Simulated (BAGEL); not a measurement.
# ROHF/6-31G(d) (density fitting with qzvpp-jkfit, spherical functions) run of CH4ClGe (SMILES [CH3][GeH][Cl])

What is the energy change on altering one bond length of CH4ClGe at ROHF/6-31G* (density fitting with qzvpp-jkfit, spherical functions)? 

Program for the calculation: BAGEL 1.2.2.

1 further run of the same task is left out (set aside as unsound or not needed). Runs told in other sessions of the task aren't counted.

**1. Starting point**

The species is CH4ClGe (7 atoms), meant as a doublet with charge 0. As SMILES, `[CH3][GeH][Cl]`. The coordinates come from a PBE0-D4/def2-TZVP relaxation.

Bond lengths: C1–Ge2 1.957 Å, Ge2–Cl3 2.169 Å, C1–H4 1.092 Å, C1–H5 1.089 Å, C1–H6 1.091 Å, Ge2–H7 1.553 Å. Angles: C1–Ge2–Cl3 107.0°, C1–Ge2–H7 112.6°, Cl3–Ge2–H7 105.6°, Ge2–C1–H4 108.6°, Ge2–C1–H5 110.0°, Ge2–C1–H6 109.8°, H4–C1–H5 109.4°, H4–C1–H6 109.5°, H5–C1–H6 109.6°.

**2. A single-point energy at ROHF/6-31G(d) (density fitting with qzvpp-jkfit, spherical functions)**

Contents of input.json:

```json
{ "bagel": [

{
  "title": "molecule",
  "basis": "6-31gs.json",
  "df_basis": "qzvpp-jkfit",
  "angstrom": true,
  "geometry": [
    { "atom": "C", "xyz": [      -0.733100,       0.438400,      -0.261900 ] },
    { "atom": "Ge", "xyz": [       0.705400,      -0.885500,      -0.183100 ] },
    { "atom": "Cl", "xyz": [       1.017000,      -1.361700,       1.909500 ] },
    { "atom": "H", "xyz": [      -0.433400,       1.314500,       0.317300 ] },
    { "atom": "H", "xyz": [      -1.646200,       0.021400,       0.160800 ] },
    { "atom": "H", "xyz": [      -0.909900,       0.729400,      -1.298200 ] },
    { "atom": "H", "xyz": [       2.061400,      -0.324500,      -0.690100 ] }
  ]
},

{ "title": "rohf", "nopen": 1 },

{ "title": "print", "file": "orbitals.molden", "orbitals": true }

]}
```

The basis set 6-31G* is read from a file made from the Basis Set Exchange's data (not shown).

Run with:

```
$ BAGEL_NUM_THREADS=1 BAGEL input.json > input.out
```

Output:

```text
* using 1 threads per process

  ===============================================================
  ===============================================================

  *** Geometry ***

  { "atom" : "C", "xyz" : [     -1.385358,      0.828456,     -0.494919 ] },
  { "atom" : "Ge", "xyz" : [      1.333013,     -1.673352,     -0.346009 ] },
  { "atom" : "Cl", "xyz" : [      1.921851,     -2.573240,      3.608432 ] },
  { "atom" : "H", "xyz" : [     -0.819007,      2.484045,      0.599610 ] },
  { "atom" : "H", "xyz" : [     -3.110867,      0.040440,      0.303868 ] },
  { "atom" : "H", "xyz" : [     -1.719462,      1.378366,     -2.453242 ] },
  { "atom" : "H", "xyz" : [      3.895481,     -0.613216,     -1.304100 ] },

  Number of auxiliary basis functions:      541

  Since a DF basis is specified, we compute 2- and 3-index integrals:
    o Being stored without compression. Storage requirement is 0.022 GB

  Number of basis functions:       72
  Number of electrons      :       59

    * METHOD: MOLECULE                             0.23

  *** Open-shell HF ***

  === Nuclear Repulsion ===
   253.3597262299

      * DIIS with orbital gradients will be used.

  === ROHF iteration (6-31gs.json) ===
      0      -2574.68134750          0.02166647           0.14
      1      -2574.75216516          0.00954379           0.13
      2      -2574.76429957          0.00460238           0.13
      3      -2574.76728690          0.00110749           0.15
      4      -2574.76776587          0.00043917           0.15
      5      -2574.76788401          0.00012299           0.12
      6      -2574.76791153          0.00003131           0.14
      7      -2574.76792374          0.00001495           0.13
      8      -2574.76792476          0.00000585           0.13
      9      -2574.76792525          0.00000182           0.13
     10      -2574.76792527          0.00000073           0.14
     11      -2574.76792526          0.00000033           0.15
     12      -2574.76792525          0.00000010           0.13
     13      -2574.76792525          0.00000004           0.13
     14      -2574.76792525          0.00000002           0.13
     15      -2574.76792525          0.00000001           0.13
    * SCF iteration converged.

    * S^2 (ROHF) is 0.7500

    * Permanent dipole moment:
           (    0.401996,    -0.444578,     0.997964) a.u.

    * METHOD: ROHF                                 2.38

    * METHOD: PRINT                                0.01

  ===============================================================
```

It took 2.9 s on 1 thread of Intel Xeon 6975P-C (Granite Rapids), shared host; peak memory 0.12 GiB.

**3. The distorted shape at the same level**

Contents of job.json:

```json
{ "bagel" : [

{
  "title" : "molecule",
  "basis" : "6-31gs.json",
  "df_basis" : "qzvpp-jkfit",
  "angstrom" : "true",
  "geometry" : [
    { "atom" : "C", "xyz" : [      -0.596100,       0.500966,      -0.325321 ] },
    { "atom" : "Ge", "xyz" : [       0.842400,      -0.822934,      -0.246521 ] },
    { "atom" : "Cl", "xyz" : [       1.154000,      -1.299134,       1.846079 ] },
    { "atom" : "H", "xyz" : [      -0.296400,       1.377066,       0.253879 ] },
    { "atom" : "H", "xyz" : [      -1.646200,       0.021400,       0.160800 ] },
    { "atom" : "H", "xyz" : [      -0.772900,       0.791966,      -1.361621 ] },
    { "atom" : "H", "xyz" : [       2.198400,      -0.261934,      -0.753521 ] }
  ]
},

{ "title" : "rohf", "nopen" : 1 },

{ "title" : "print", "file" : "orbitals.molden", "orbitals" : "true" }

]}
```

The basis set 6-31G* is read from a file made from the Basis Set Exchange's data (not shown).

Run with:

```
$ BAGEL_NUM_THREADS=1 BAGEL job.json > job.out
```

Output:

```text
* using 1 threads per process

  ===============================================================
  ===============================================================

  *** Geometry ***

  { "atom" : "C", "xyz" : [     -1.126466,      0.946689,     -0.614768 ] },
  { "atom" : "Ge", "xyz" : [      1.591905,     -1.555120,     -0.465857 ] },
  { "atom" : "Cl", "xyz" : [      2.180744,     -2.455007,      3.488584 ] },
  { "atom" : "H", "xyz" : [     -0.560115,      2.602278,      0.479762 ] },
  { "atom" : "H", "xyz" : [     -3.110867,      0.040440,      0.303868 ] },
  { "atom" : "H", "xyz" : [     -1.460569,      1.496599,     -2.573091 ] },
  { "atom" : "H", "xyz" : [      4.154374,     -0.494984,     -1.423948 ] },

  Number of auxiliary basis functions:      541

  Since a DF basis is specified, we compute 2- and 3-index integrals:
    o Being stored without compression. Storage requirement is 0.022 GB

  Number of basis functions:       72
  Number of electrons      :       59

    * METHOD: MOLECULE                             0.23

  *** Open-shell HF ***

  === Nuclear Repulsion ===
   252.6051470564

      * DIIS with orbital gradients will be used.

  === ROHF iteration (6-31gs.json) ===
      0      -2574.67119022          0.02085201           0.14
      1      -2574.73833362          0.00909568           0.13
      2      -2574.74980316          0.00450610           0.13
      3      -2574.75268098          0.00109119           0.14
      4      -2574.75316921          0.00041934           0.13
      5      -2574.75328742          0.00012375           0.13
      6      -2574.75331403          0.00003239           0.13
      7      -2574.75332645          0.00001595           0.13
      8      -2574.75332745          0.00000607           0.13
      9      -2574.75332798          0.00000190           0.13
     10      -2574.75332801          0.00000074           0.14
     11      -2574.75332800          0.00000033           0.13
     12      -2574.75332799          0.00000010           0.14
     13      -2574.75332799          0.00000004           0.13
     14      -2574.75332799          0.00000002           0.13
     15      -2574.75332799          0.00000001           0.13
    * SCF iteration converged.

    * S^2 (ROHF) is 0.7500

    * Permanent dipole moment:
           (    0.361952,    -0.450226,     1.009538) a.u.

    * METHOD: ROHF                                 2.34

    * METHOD: PRINT                                0.01

  ===============================================================
```

Run time: 2.9 s. Hardware: 1 thread of Intel Xeon 6975P-C (Granite Rapids), shared host; peak memory 0.12 GiB.

**4. Results**

At ROHF/6-31G* (density fitting with qzvpp-jkfit, spherical functions):

| quantity | value |
| --- | --- |
| first shape: total energy | -2574.76793 Eh |
| first shape: dipole moment | 2.96 D |
| first shape: ⟨S²⟩ | 0.750 |
| distorted shape: total energy | -2574.75333 Eh |
| distorted shape: dipole moment | 2.96 D |
| distorted shape: ⟨S²⟩ | 0.750 |
| energy change with the C1–H5 bond stretched from 1.089 to 1.253 Å | 0.397 eV |

**Reading.** With the C1–H5 bond stretched from 1.089 to 1.253 Å the energy rises by 0.40 eV (38.3 kJ/mol). The first shape isn't relaxed at this level, so the change isn't measured from a minimum.
